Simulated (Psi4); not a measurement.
# UM06-2X/def2-SVP (sweep point 4) run of GeH3O (SMILES [OH][GeH2])

Aim: the vertical doublet–quartet gap of GeH3O at UM06-2X/def2-SVP (sweep point 4), from 2 runs. 

The calculation is run with Psi4 1.11.

4 further runs of the same task are left out: 4 set aside as unsound or not needed.

### 1 Starting point

The species is GeH3O (5 atoms), meant as a doublet with charge 0. As SMILES, `[OH][GeH2]`. The coordinates come from a PBE0-D4/def2-TZVP relaxation. This is one conformer, not always the lowest.

Bond lengths: O1–Ge2 1.786 Å, O1–H3 0.960 Å, Ge2–H4 1.546 Å, Ge2–H5 1.557 Å. Angles: O1–Ge2–H4 103.8°, O1–Ge2–H5 108.9°, Ge2–O1–H3 112.6°, H4–Ge2–H5 111.8°.

### 2 A single-point energy at UM06-2X/def2-SVP (sweep point 4)

File job.inp:

```
memory 1.6 GB

molecule mol {
  0 2
  O      0.355500    -1.075800     0.460700
  Ge    -0.520100     0.416100     0.017700
  H      1.097400    -0.907600     1.046500
  H     -1.396800    -0.014400    -1.180300
  H      0.513900     1.508000    -0.385900
  units angstrom
  symmetry c1
}

set {
  reference            uks
  puream               true
  scf_type             pk
  dft_radial_points    99
  dft_spherical_points 590
  d_convergence        1e-05
  e_convergence        1e-05
  maxiter              150
}

energy('m06-2x/def2-SVP')
```

Started as:

```sh
$ psi4 -n 1 job.inp job.out
```

job.out:

```text
[...]
  Running in c1 symmetry.
[...]
  Nuclear repulsion =  113.083763680620223
[...]
  Multiplicity = 2
[...]
  Nalpha       = 22
  Nbeta        = 21
[...]
    Number of basis functions: 61
[...]
   @UKS iter   1: -2152.44769637323225   -2.69083e+00   3.68750e-02 ADIIS/DIIS
[...]
   @UKS iter   8: -2153.64639839424262   -1.11493e-06   3.29655e-06 DIIS
[...]
   @S^2 Observed:                7.525813289E-01
[...]
    Orbital Energies [Eh]
    ---------------------
    Alpha Occupied:
       1A   -400.966264     2A    -50.513653     3A    -45.054603
       4A    -45.052594     5A    -45.052320     6A    -19.628181
       7A     -6.510699     8A     -4.677547     9A     -4.674059
      10A     -4.672149    11A     -1.415279    12A     -1.411540
      13A     -1.409426    14A     -1.407937    15A     -1.407256
      16A     -1.084438    17A     -0.630014    18A     -0.526796
      19A     -0.438372    20A     -0.420912    21A     -0.388092
      22A     -0.258689
    Alpha Virtual:
      23A      0.046752    24A      0.105367    25A      0.114383
[...]
  @UKS Final Energy: -2153.64639839424262
   => Energetics <=
    Nuclear Repulsion Energy =            113.0837636806202227
    One-Electron Energy =               -3225.4475406661767920
    Two-Electron Energy =                1000.6588029026253253
    DFT Exchange-Correlation Energy =     -41.9414243113110814
    Empirical Dispersion Energy =           0.0000000000000000
    VV10 Nonlocal Energy =                  0.0000000000000000
    Total Energy =                      -2153.6463983942426239
[...]
 Multipole Moments:
 ------------------------------------------------------------------------------------
     Multipole            Electronic (a.u.)      Nuclear  (a.u.)        Total (a.u.)
 ------------------------------------------------------------------------------------
 L = 1.  Multiply by 2.5417464519 to convert [e a0] to [Debye]
 Dipole X            :         -2.5700400            2.7822924            0.2122524
 Dipole Y            :          2.8461045           -2.3586813            0.4874232
 Dipole Z            :          0.3601302           -0.0756779            0.2844523
 Magnitude           :                                                    0.6029474
[...]
```

Run time: 10 s. Hardware: 1 thread of Intel Xeon 6975P-C (Granite Rapids), shared host; peak memory 1.3 GiB.

### 3 The quartet

File calc.in:

```
memory 1.6 GB

molecule {
  0 4
  O      0.355500    -1.075800     0.460700
  Ge    -0.520100     0.416100     0.017700
  H      1.097400    -0.907600     1.046500
  H     -1.396800    -0.014400    -1.180300
  H      0.513900     1.508000    -0.385900
  symmetry c1
}

set {
  basis                def2-SVP
  reference            uks
  puream               true
  scf_type             pk
  dft_radial_points    99
  dft_spherical_points 590
  d_convergence        1e-05
  e_convergence        1e-05
  maxiter              150
}

e_tot, wfn = energy('m06-2x', return_wfn=True)
```

Started as:

```sh
$ psi4 calc.in calc.out -n 1
```

calc.out:

```text
[...]
  Running in c1 symmetry.
[...]
  Nuclear repulsion =  113.083763680620223
[...]
  Multiplicity = 4
[...]
  Nalpha       = 23
  Nbeta        = 20
[...]
    Number of basis functions: 61
[...]
   @UKS iter   1: -2152.07702626814535   -2.32016e+00   3.73452e-02 ADIIS/DIIS
[...]
   @UKS iter  20: -2153.38032415374710   -3.94490e-07   6.25298e-06 DIIS
[...]
   @S^2 Observed:                3.755302701E+00
[...]
    Orbital Energies [Eh]
    ---------------------
    Alpha Occupied:
       1A   -400.971814     2A    -50.519886     3A    -45.060721
       4A    -45.059386     5A    -45.058105     6A    -19.796826
       7A     -6.517625     8A     -4.684566     9A     -4.682100
      10A     -4.677587    11A     -1.428515    12A     -1.418376
      13A     -1.414783    14A     -1.414284    15A     -1.412722
      16A     -1.252760    17A     -0.727077    18A     -0.634346
      19A     -0.604305    20A     -0.535487    21A     -0.411172
      22A     -0.283097    23A     -0.125281
    Alpha Virtual:
      24A      0.072580    25A      0.085433    26A      0.094416
[...]
  @UKS Final Energy: -2153.38032415374710
   => Energetics <=
    Nuclear Repulsion Energy =            113.0837636806202227
    One-Electron Energy =               -3223.7635349713291362
    Two-Electron Energy =                 999.1837666483615976
    DFT Exchange-Correlation Energy =     -41.8843195113997808
    Empirical Dispersion Energy =           0.0000000000000000
    VV10 Nonlocal Energy =                  0.0000000000000000
    Total Energy =                      -2153.3803241537470967
[...]
 Multipole Moments:
 ------------------------------------------------------------------------------------
     Multipole            Electronic (a.u.)      Nuclear  (a.u.)        Total (a.u.)
 ------------------------------------------------------------------------------------
 L = 1.  Multiply by 2.5417464519 to convert [e a0] to [Debye]
 Dipole X            :         -2.5203855            2.7822924            0.2619069
 Dipole Y            :          2.0297872           -2.3586813           -0.3288942
 Dipole Z            :          0.2808836           -0.0756779            0.2052057
 Magnitude           :                                                    0.4678418
[...]
```

It took 20 s on 1 thread of Intel Xeon 6975P-C (Granite Rapids), shared host; peak memory 1.3 GiB.

### 4 Results

Level: UM06-2X/def2-SVP (sweep point 4).

```
                                        quantity           value
                           doublet: total energy  -2153.64640 Eh
                          doublet: dipole moment          1.53 D
     doublet: HOMO energy (highest over α and β)        -7.04 eV
      doublet: LUMO energy (lowest over α and β)        -1.97 eV
                                   doublet: ⟨S²⟩           0.753
                           quartet: total energy  -2153.38032 Eh
                          quartet: dipole moment          1.19 D
     quartet: HOMO energy (highest over α and β)        -3.41 eV
                                   quartet: ⟨S²⟩           3.755
vertical energy of the quartet above the doublet        7.240 eV
```

At this shape the quartet lies 7.24 eV (167 kcal/mol) above the doublet.
